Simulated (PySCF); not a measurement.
# C6N6Ni (-2): ligand-field states, part 2 of 3

PySCF 2.14.0. Atoms count from 0.

## 5. Ligand-field states: state-averaged CASSCF (polar angle and twist at [54.7356, 45]°) in water

The job: settings as JSON, then the geometry in Å.

```
{"job": {"kind": "lf", "basis": {"metal": "x2c-TZVPall", "ligand": "x2c-SVPall"}, "nevpt": true, "solvent": "water", "reuse": true}, "charge": -2, "metal": "Ni", "open_shell": "d6"}
Ni     0.000000     0.000000     0.000000
C      1.418167    -0.587424     1.085419
N      2.296979    -0.951440     1.758032
C     -0.200359     1.521881     1.085419
N     -0.324518     2.464962     1.758032
C     -1.217808    -0.934457     1.085419
N     -1.972460    -1.513522     1.758032
C      1.418167     0.587424    -1.085419
N      2.296979     0.951440    -1.758032
C     -1.217808     0.934457    -1.085419
N     -1.972460     1.513522    -1.758032
C     -0.200359    -1.521881    -1.085419
N     -0.324518    -2.464962    -1.758032
```

Method: state-averaged CASSCF of the metal d shell, SC-NEVPT2 on the averaged canonical orbitals, state-interaction spin-orbit coupling.

What it wrote:

```text
basis functions 216, electrons 108, active (6e, 5o)
start from the orbitals of the previous structure
stage 1: DIIS on the effective Fock matrix, level shift 0.30
cycle   1  E = -2055.0432344927  dE = -2.055e+03  max|g| = 2.882e+00
cycle   2  E = -2070.1553335787  dE = -1.511e+01  max|g| = 7.096e-01
cycle   3  E = -2071.3778686960  dE = -1.223e+00  max|g| = 3.147e-01
cycle   4  E = -2072.2919015689  dE = -9.140e-01  max|g| = 3.332e-01
cycle   5  E = -2072.3635515221  dE = -7.165e-02  max|g| = 1.779e-01
cycle   6  E = -2072.4331097425  dE = -6.956e-02  max|g| = 8.983e-02
cycle   7  E = -2072.4468874707  dE = -1.378e-02  max|g| = 9.004e-02
cycle   8  E = -2071.9799626363  dE =  4.669e-01  max|g| = 4.886e-01
cycle   9  E = -2071.1892666043  dE =  7.907e-01  max|g| = 9.833e-01
cycle  10  E = -2071.0539560862  dE =  1.353e-01  max|g| = 1.118e+00
cycle  11  E = -2071.1423723406  dE = -8.842e-02  max|g| = 1.063e+00
cycle  12  E = -2071.2061944081  dE = -6.382e-02  max|g| = 1.025e+00
cycle  13  E = -2071.2284737906  dE = -2.228e-02  max|g| = 1.011e+00
cycle  14  E = -2071.2268673487  dE =  1.606e-03  max|g| = 1.010e+00
cycle  15  E = -2071.2369400078  dE = -1.007e-02  max|g| = 1.001e+00
stage 2: quasi-Newton rotations from the point of smallest gradient
cycle  18  E = -2072.4473539725  dE = -1.424e-02  max|g| = 4.737e-02
cycle  19  E = -2072.4644418218  dE = -1.709e-02  max|g| = 5.822e-02
cycle  20  E = -2072.4694026971  dE = -4.961e-03  max|g| = 2.273e-02
cycle  21  E = -2072.4703305112  dE = -9.278e-04  max|g| = 1.286e-02
cycle  22  E = -2072.4706670112  dE = -3.365e-04  max|g| = 2.807e-03
cycle  23  E = -2072.4707191643  dE = -5.215e-05  max|g| = 1.235e-03
cycle  24  E = -2072.4707258654  dE = -6.701e-06  max|g| = 2.942e-04
cycle  25  E = -2072.4707267169  dE = -8.515e-07  max|g| = 1.518e-04
cycle  26  E = -2072.4707268887  dE = -1.717e-07  max|g| = 7.738e-05
cycle  27  E = -2072.4707269216  dE = -3.293e-08  max|g| = 2.673e-05
cycle  28  E = -2072.4707269318  dE = -1.018e-08  max|g| = 1.751e-05
cycle  29  E = -2072.4707269339  dE = -2.110e-09  max|g| = 8.246e-06
converged average energy = -2072.4707269339

 mult deg   label        CASSCF/cm-1   NEVPT2/cm-1
   1   1   1A1                 0.0           0.0
   3   1   3A2               382.7       82529.3
   1   1   1A2              7020.6       86422.1
   3   1   3A1              5329.7       87500.7
   3   2   3E               -677.7       88016.2
   3   2   3E               4540.9       91867.7
   1   2   1E               5135.1       92254.9
   1   1   1A1             14794.7       92812.2
   1   2   1E              14183.1      103312.5
   5   1   5A1              8178.9      136311.6
   5   2   5E               7014.8      139745.9
   3   2   3E              22236.8      147890.4
   3   1   3A2             21666.4      148618.9
   3   1   3A1             22858.6      148675.9
   3   2   3E              22121.5      149792.9
   3   2   3E              27612.4      150817.2
   3   1   3A1             27638.1      151881.5
   1   1   1A1             31512.2      153664.6
   1   2   1E              30028.4      154086.2
   3   2   3E              29304.9      156561.6
   3   2   3E              30129.7      158852.1
   3   1   3A2             41441.9      159852.2
   1   2   1E              34107.9      159949.2
   3   1   3A2             29688.9      160101.3
   1   1   1A1             35881.2      161202.2
   1   2   1E              38689.4      161255.3
   3   2   3E              40219.8      161287.8
   1   1   1A1             38442.2      162018.7
   1   1   1A2             39394.1      162432.2
   1   1   1A2             40626.4      166119.9
   1   2   1E              40132.3      166255.7
   1   2   1E              51468.3      172885.5
   1   2   1E              53223.8      173214.5
   1   1   1A1             53116.9      175062.8
   3   1   3A2             48932.2      176858.3
   1   2   1E              64258.4      188971.2
   5   2   5E              45894.7      189284.2
   1   1   1A1             71425.2      195587.0
   3   2   3E              60917.0      197522.7
   3   2   3E             131028.2      203144.6
   3   1   3A2             69317.2      208104.7
   3   1   3A1             70116.6      208617.2
   3   2   3E              69848.8      209010.4
   1   2   1E             149866.7      209274.2
   3   2   3E              70843.9      209880.5
   3   2   3E              73034.5      210090.2
   3   1   3A2             77369.7      211075.8
   3   1   3A1             72162.7      211460.1
   1   1   1A1             89277.7      212421.7
   1   2   1E              77387.9      212976.4
   1   1   1A2             76916.3      213037.3
   1   1   1A1             76821.2      213218.2
   1   2   1E              86473.2      213398.8
   1   1   1A2             79928.2      213601.6
   1   1   1A1            148677.1      213649.1
   1   2   1E              80004.3      214527.3
   1   2   1E             147120.3      215646.1
   3   1   3A2            134461.2      218446.6
   3   2   3E              88695.9      218523.7
   3   1   3A1             90631.0      220351.0

spin-orbit levels / cm-1
      0.00  x1  1A1 1.00
  82489.64  x2  3A2 0.99
  82498.27  x1  3A2 0.99
  86173.70  x1  1A2 0.83 3A1 0.14
  87455.64  x1  3A1 0.90 3E 0.09
  87456.21  x1  3A1 0.90 3E 0.09
  87624.22  x1  3A1 0.76 1A2 0.16 3E 0.07
  87806.45  x1  3E 0.99
  87806.57  x1  3E 0.99
  88048.83  x1  3E 0.90 3A1 0.09
  88049.49  x1  3E 0.90 3A1 0.09
  88173.41  x1  3E 0.99
  88291.49  x1  3E 0.90 3A1 0.10
  91376.09  x1  3E 0.78 1E 0.21
  91376.95  x1  3E 0.78 1E 0.21
  91864.05  x1  3E 0.96 1E 0.03
  91864.46  x1  3E 0.96 1E 0.03
  92177.11  x1  3E 0.98
  92208.28  x1  3E 0.99
  92537.58  x1  1E 0.76 3E 0.24
  92537.82  x1  1E 0.76 3E 0.24
  92858.99  x1  1A1 0.98
 103322.70  x2  1E 1.00
 136272.46  x1  5A1 0.99
 136281.78  x2  5A1 0.99
 136310.35  x2  5A1 1.00
 139406.03  x2  5E 1.00
 139576.35  x1  5E 1.00
 139607.65  x1  5E 0.99
 139769.94  x2  5E 0.99
```

Wall time 29 s (1 thread of Arm Neoverse V2, shared host); peak memory 0.62 GiB.

Warnings kept with the result: an active orbital is not mainly the metal shell.

An active orbital is only 60 % metal, under the run's own bar for a metal shell, so levels, ζ, ground spin and magnetism of this run may not be those of the metal's shell and are not read here.

## 6. Ligand-field states: state-averaged CASSCF (polar angle and twist at [52, 30]°) in water

The job: settings as JSON, then the geometry in Å.

```
{"job": {"kind": "lf", "basis": {"metal": "x2c-TZVPall", "ligand": "x2c-SVPall"}, "nevpt": true, "solvent": "water", "reuse": true}, "charge": -2, "metal": "Ni", "open_shell": "d6"}
Ni     0.000000     0.000000     0.000000
C      1.430981    -0.383430     1.157444
N      2.317732    -0.621034     1.874689
C     -0.383430     1.430981     1.157444
N     -0.621034     2.317732     1.874689
C     -1.047551    -1.047551     1.157444
N     -1.696698    -1.696698     1.874689
C      1.430981     0.383430    -1.157444
N      2.317732     0.621034    -1.874689
C     -1.047551     1.047551    -1.157444
N     -1.696698     1.696698    -1.874689
C     -0.383430    -1.430981    -1.157444
N     -0.621034    -2.317732    -1.874689
```

With the program's defaults for keys left out, this is: state-averaged CASSCF of the metal d shell, SC-NEVPT2 on the averaged canonical orbitals, state-interaction spin-orbit coupling.

What it wrote:

```text
basis functions 216, electrons 108, active (6e, 5o)
start from the orbitals of the previous structure
stage 1: DIIS on the effective Fock matrix, level shift 0.30
cycle   1  E = -2057.1736951348  dE = -2.057e+03  max|g| = 2.852e+00
cycle   2  E = -2070.2451889269  dE = -1.307e+01  max|g| = 8.269e-01
cycle   3  E = -2071.2484874818  dE = -1.003e+00  max|g| = 2.891e-01
cycle   4  E = -2072.0570988535  dE = -8.086e-01  max|g| = 7.031e-01
cycle   5  E = -2072.2874209565  dE = -2.303e-01  max|g| = 2.891e-01
cycle   6  E = -2072.3535389956  dE = -6.612e-02  max|g| = 2.579e-01
cycle   7  E = -2072.4031832022  dE = -4.964e-02  max|g| = 1.701e-01
cycle   8  E = -2072.4410967176  dE = -3.791e-02  max|g| = 8.993e-02
cycle   9  E = -2072.4162134019  dE =  2.488e-02  max|g| = 1.814e-01
cycle  10  E = -2072.3754288474  dE =  4.078e-02  max|g| = 1.723e-01
cycle  11  E = -2072.3303813269  dE =  4.505e-02  max|g| = 1.033e-01
cycle  12  E = -2072.1724795782  dE =  1.579e-01  max|g| = 2.515e-01
cycle  13  E = -2072.0090657742  dE =  1.634e-01  max|g| = 3.732e-01
cycle  14  E = -2071.8613030173  dE =  1.478e-01  max|g| = 4.590e-01
cycle  15  E = -2071.7195992941  dE =  1.417e-01  max|g| = 5.501e-01
stage 2: quasi-Newton rotations from the point of smallest gradient
cycle  18  E = -2072.4498514903  dE = -8.755e-03  max|g| = 3.241e-02
cycle  19  E = -2072.4579454312  dE = -8.094e-03  max|g| = 5.982e-02
cycle  20  E = -2072.4629274426  dE = -4.982e-03  max|g| = 1.262e-02
cycle  21  E = -2072.4632534280  dE = -3.260e-04  max|g| = 3.783e-03
cycle  22  E = -2072.4633054191  dE = -5.199e-05  max|g| = 1.737e-03
cycle  23  E = -2072.4633140297  dE = -8.611e-06  max|g| = 1.149e-03
cycle  24  E = -2072.4633175037  dE = -3.474e-06  max|g| = 2.793e-04
cycle  25  E = -2072.4633181133  dE = -6.097e-07  max|g| = 1.088e-04
cycle  26  E = -2072.4633182042  dE = -9.092e-08  max|g| = 4.723e-05
cycle  27  E = -2072.4633182141  dE = -9.873e-09  max|g| = 1.198e-05
cycle  28  E = -2072.4633182153  dE = -1.183e-09  max|g| = 5.355e-06
converged average energy = -2072.4633182153

 mult deg   label        CASSCF/cm-1   NEVPT2/cm-1
   1   1   1A1                 0.0           0.0
   1   1   1A1            165080.2       35115.2
   1   1   1A1             16849.8       57756.2
   3   1   3A2              4068.3       61040.6
   3   1   3A1              7869.2       61877.4
   1   1   1A2             12797.8       63041.3
   3   2   3E               2862.1       73623.9
   3   2   3E               7938.3       73658.9
   1   2   1E               8582.4       79309.6
   1   2   1E              18661.3       83341.6
   5   1   5A1             11932.0      109915.1
   5   2   5E               9200.0      119106.3
   3   2   3E              29474.7      124181.6
   3   1   3A1             26970.5      126400.8
   3   1   3A1             31412.3      126884.5
   3   1   3A2             24948.2      127005.0
   3   2   3E              26272.2      127428.8
   3   2   3E              24709.9      128155.5
   3   2   3E              31151.0      128565.1
   1   1   1A1             39117.2      129281.4
   1   1   1A2             39867.5      130106.7
   1   2   1E              32522.8      132077.8
   1   1   1A1             36830.8      132553.7
   3   1   3A2             31977.1      132762.0
   3   1   3A2             45494.3      133776.1
   1   2   1E              39743.3      134038.9
   3   2   3E              32840.5      135318.7
   1   2   1E              37652.0      136371.9
   1   1   1A1             40665.7      137390.8
   3   2   3E              41739.5      137484.0
   1   2   1E              43277.4      140617.9
   1   1   1A2             43414.5      144753.3
   1   2   1E              55422.2      145525.5
   1   1   1A1             54491.6      146218.4
   1   2   1E              52301.7      147027.8
   3   1   3A2             51871.5      156730.3
   5   2   5E              46991.7      163565.1
   1   2   1E              66814.1      166884.7
   3   2   3E              62686.6      172094.1
   1   1   1A1             74169.9      175125.0
   3   1   3A2             68288.2      179082.2
   3   1   3A1             68267.8      179124.7
   3   2   3E              68236.9      180000.2
   3   2   3E              71445.0      181682.6
   1   1   1A1             86409.8      182347.0
   3   1   3A2             75808.1      182466.6
   1   1   1A1             75447.6      182854.6
   3   2   3E              72693.8      183056.5
   1   2   1E              75849.5      183530.2
   1   1   1A2             75111.0      184467.9
   1   1   1A2             82181.1      185032.5
   3   1   3A1             73884.8      185220.1
   1   2   1E              80640.3      186035.6
   3   2   3E              82731.9      186490.7
   1   2   1E              84727.5      188934.1
   1   2   1E              89857.9      189423.4
   3   1   3A1             90659.7      193613.4
   3   2   3E             124991.3      194171.4
   3   2   3E              92435.2      195127.1
   3   1   3A2             91853.8      195360.0

spin-orbit levels / cm-1
      0.00  x1  1A1 1.00
  35125.09  x1  1A1 1.00
  57709.41  x1  1A1 0.99
  60916.87  x1  3A2 0.88 3A1 0.11
  60916.88  x1  3A2 0.88 3A1 0.11
  61085.80  x1  3A2 0.99
  61649.09  x1  3A1 0.86 1A2 0.14
  62004.03  x1  3A1 0.89 3A2 0.11
  62004.04  x1  3A1 0.89 3A2 0.11
  63269.98  x1  1A2 0.86 3A1 0.14
  73008.73  x1  3E 0.59 3E 0.41
  73012.02  x1  3E 0.59 3E 0.41
  73395.79  x1  3E 0.53 3E 0.47
  73396.57  x1  3E 0.54 3E 0.46
  73621.10  x1  3E 0.66 3E 0.34
  73624.27  x1  3E 0.67 3E 0.33
  73736.14  x1  3E 0.59 3E 0.41
  73739.98  x1  3E 0.58 3E 0.42
  73899.68  x1  3E 0.52 3E 0.48
  73900.68  x1  3E 0.53 3E 0.47
  74187.39  x1  3E 0.66 3E 0.34
  74188.28  x1  3E 0.67 3E 0.33
  79342.24  x1  1E 1.00
  79342.57  x1  1E 1.00
  83355.93  x2  1E 1.00
 109903.79  x1  5A1 1.00
 109909.96  x2  5A1 1.00
 109928.50  x2  5A1 1.00
 118679.75  x2  5E 1.00
 118891.59  x1  5E 1.00
```

It took 28 s on 1 thread of Arm Neoverse V2, shared host; peak memory 0.68 GiB.

Warnings kept with the result: an active orbital is not mainly the metal shell.

An active orbital is only 58 % metal, under the run's own bar for a metal shell, so levels, ζ, ground spin and magnetism of this run may not be those of the metal's shell and are not read here.

## 7. Ligand-field states: state-averaged CASSCF (polar angle and twist at [50, 15]°) in water

The job: settings as JSON, then the geometry in Å.

```
{"job": {"kind": "lf", "basis": {"metal": "x2c-TZVPall", "ligand": "x2c-SVPall"}, "nevpt": true, "solvent": "water", "reuse": true}, "charge": -2, "metal": "Ni", "open_shell": "d6"}
Ni     0.000000     0.000000     0.000000
C      1.427843    -0.187979     1.208441
N      2.312650    -0.304466     1.957288
C     -0.551127     1.330538     1.208441
N     -0.892649     2.155046     1.957288
C     -0.876716    -1.142559     1.208441
N     -1.420000    -1.850580     1.957288
C      1.427843     0.187979    -1.208441
N      2.312650     0.304466    -1.957288
C     -0.876716     1.142559    -1.208441
N     -1.420000     1.850580    -1.957288
C     -0.551127    -1.330538    -1.208441
N     -0.892649    -2.155046    -1.957288
```

Method: state-averaged CASSCF of the metal d shell, SC-NEVPT2 on the averaged canonical orbitals, state-interaction spin-orbit coupling.

What it wrote:

```text
basis functions 216, electrons 108, active (6e, 5o)
start from the orbitals of the previous structure
stage 1: DIIS on the effective Fock matrix, level shift 0.30
cycle   1  E = -2057.9629969484  dE = -2.058e+03  max|g| = 2.629e+00
cycle   2  E = -2070.1889899669  dE = -1.223e+01  max|g| = 8.851e-01
cycle   3  E = -2071.1632201435  dE = -9.742e-01  max|g| = 4.070e-01
cycle   4  E = -2071.5770867073  dE = -4.139e-01  max|g| = 1.047e+00
cycle   5  E = -2072.3764368804  dE = -7.994e-01  max|g| = 1.237e-01
cycle   6  E = -2072.3992736695  dE = -2.284e-02  max|g| = 1.810e-01
cycle   7  E = -2072.3218344670  dE =  7.744e-02  max|g| = 1.160e-01
cycle   8  E = -2072.4144625834  dE = -9.263e-02  max|g| = 8.105e-02
cycle   9  E = -2072.1880470898  dE =  2.264e-01  max|g| = 4.702e-01
cycle  10  E = -2071.8501718476  dE =  3.379e-01  max|g| = 6.013e-01
cycle  11  E = -2071.5692748468  dE =  2.809e-01  max|g| = 7.949e-01
cycle  12  E = -2071.3876684141  dE =  1.816e-01  max|g| = 9.066e-01
cycle  13  E = -2071.2401860594  dE =  1.475e-01  max|g| = 9.817e-01
cycle  14  E = -2071.1201210908  dE =  1.201e-01  max|g| = 1.010e+00
cycle  15  E = -2070.9520919372  dE =  1.680e-01  max|g| = 1.081e+00
stage 2: quasi-Newton rotations from the point of smallest gradient
cycle  17  E = -2072.4188636171  dE = -4.401e-03  max|g| = 1.838e-01
cycle  18  E = -2072.4351595657  dE = -1.630e-02  max|g| = 1.037e-01
cycle  19  E = -2072.4551599933  dE = -2.000e-02  max|g| = 1.345e-02
cycle  20  E = -2072.4558982300  dE = -7.382e-04  max|g| = 7.556e-03
cycle  21  E = -2072.4560716570  dE = -1.734e-04  max|g| = 3.668e-03
cycle  22  E = -2072.4561204577  dE = -4.880e-05  max|g| = 1.107e-03
cycle  23  E = -2072.4561297652  dE = -9.308e-06  max|g| = 6.884e-04
cycle  24  E = -2072.4561322124  dE = -2.447e-06  max|g| = 2.836e-04
cycle  25  E = -2072.4561326865  dE = -4.741e-07  max|g| = 1.169e-04
cycle  26  E = -2072.4561328022  dE = -1.156e-07  max|g| = 5.753e-05
cycle  27  E = -2072.4561328172  dE = -1.503e-08  max|g| = 2.458e-05
cycle  28  E = -2072.4561328202  dE = -3.050e-09  max|g| = 9.282e-06
converged average energy = -2072.4561328202

 mult deg   label        CASSCF/cm-1   NEVPT2/cm-1
   1   1   1A1                 0.0           0.0
   1   1   1A1             12286.1       43310.9
   3   1   3A1              5506.9       49550.5
   3   1   3A2              3003.4       51466.9
   1   1   1A2             13521.5       51823.1
   3   2   3E               2824.7       58457.2
   1   2   1E               8713.3       72408.0
   3   2   3E               7971.3       75309.7
   1   2   1E              19259.8       76619.1
   5   1   5A1              9658.5       96553.8
   5   2   5E               6707.1      109909.7
   3   2   3E              26232.7      111940.6
   1   1   1A2             35130.8      112576.9
   3   1   3A1             29999.9      113120.8
   1   1   1A1             33048.3      113155.8
   3   2   3E              27771.1      113754.6
   3   1   3A2             28214.7      114789.9
   1   1   1A1             39785.9      115708.3
   3   2   3E              23715.7      116683.5
   3   1   3A1             25095.7      116884.0
   3   1   3A2             23021.2      117127.7
   3   2   3E              21470.0      119045.7
   3   1   3A2             43517.7      120008.9
   1   2   1E              36060.8      120044.1
   1   2   1E              29170.0      122377.4
   1   2   1E              40131.2      123544.8
   1   2   1E              35274.6      123576.6
   3   2   3E              31091.8      124572.5
   3   2   3E              38512.3      125829.5
   1   1   1A1             36662.4      127140.6
   1   1   1A1             51089.5      130191.7
   1   2   1E              51829.2      131116.5
   1   1   1A2             41325.1      134919.4
   1   2   1E              49501.8      136161.3
   5   2   5E              43052.9      150634.6
   3   1   3A2             52545.9      151702.7
   3   2   3E              58549.7      159332.1
   1   2   1E              66239.2      162818.2
   3   1   3A1             62368.8      163713.9
   1   2   1E              69143.0      164120.7
   3   1   3A2             62699.5      164233.9
   3   2   3E              66580.3      164647.6
   3   2   3E              62206.6      164822.4
   1   1   1A1             73756.3      165073.8
   1   1   1A1             79596.2      165103.7
   3   1   3A2             69471.7      167659.4
   1   1   1A2             68727.1      169302.9
   1   1   1A1             68873.5      169540.7
   1   1   1A2             79480.8      169554.0
   3   2   3E              75157.2      169823.3
   3   1   3A1             70166.2      169969.3
   3   2   3E              67660.3      169986.1
   1   2   1E              74342.7      171263.8
   1   2   1E              83068.3      174279.8
   1   2   1E              79151.4      174828.3
   3   1   3A2             86115.0      180845.3
   3   1   3A1             86549.0      181466.7
   1   1   1A1            155362.7      181816.1
   3   2   3E             116626.2      182013.1
   3   2   3E              88433.2      182143.1

spin-orbit levels / cm-1
      0.00  x1  1A1 1.00
  43278.45  x1  1A1 1.00
  49383.49  x1  3A1 0.93 1A2 0.07
  49506.79  x2  3A1 0.97
  51509.81  x1  3A2 1.00
  51525.33  x2  3A2 0.97
  52005.25  x1  1A2 0.93 3A1 0.07
  58063.55  x2  3E 1.00
  58459.60  x2  3E 1.00
  58848.38  x1  3E 1.00
  58854.09  x1  3E 1.00
  72406.02  x2  1E 0.99
  75210.23  x2  3E 0.99
  75297.53  x2  3E 0.98
  75450.87  x1  3E 1.00
  75452.67  x1  3E 1.00
  76648.13  x2  1E 0.98
  96534.71  x1  5A1 1.00
  96544.01  x2  5A1 1.00
  96571.88  x2  5A1 1.00
 109435.18  x2  5E 1.00
 109647.91  x1  5E 0.99
 109648.05  x1  5E 0.99
 109880.36  x2  5E 0.99
 110133.56  x2  5E 0.99
 110407.53  x1  5E 0.99
 110407.57  x1  5E 0.99
 111914.19  x1  3E 0.97
 111916.43  x1  3E 0.99
 111928.04  x2  3E 0.99
```

It took 28 s on 1 thread of Arm Neoverse V2, shared host; peak memory 0.65 GiB.

Warnings kept with the result: an active orbital is not mainly the metal shell.

An active orbital is only 56 % metal, under the run's own bar for a metal shell, so levels, ζ, ground spin and magnetism of this run may not be those of the metal's shell and are not read here.

[end of part 2 of 3]
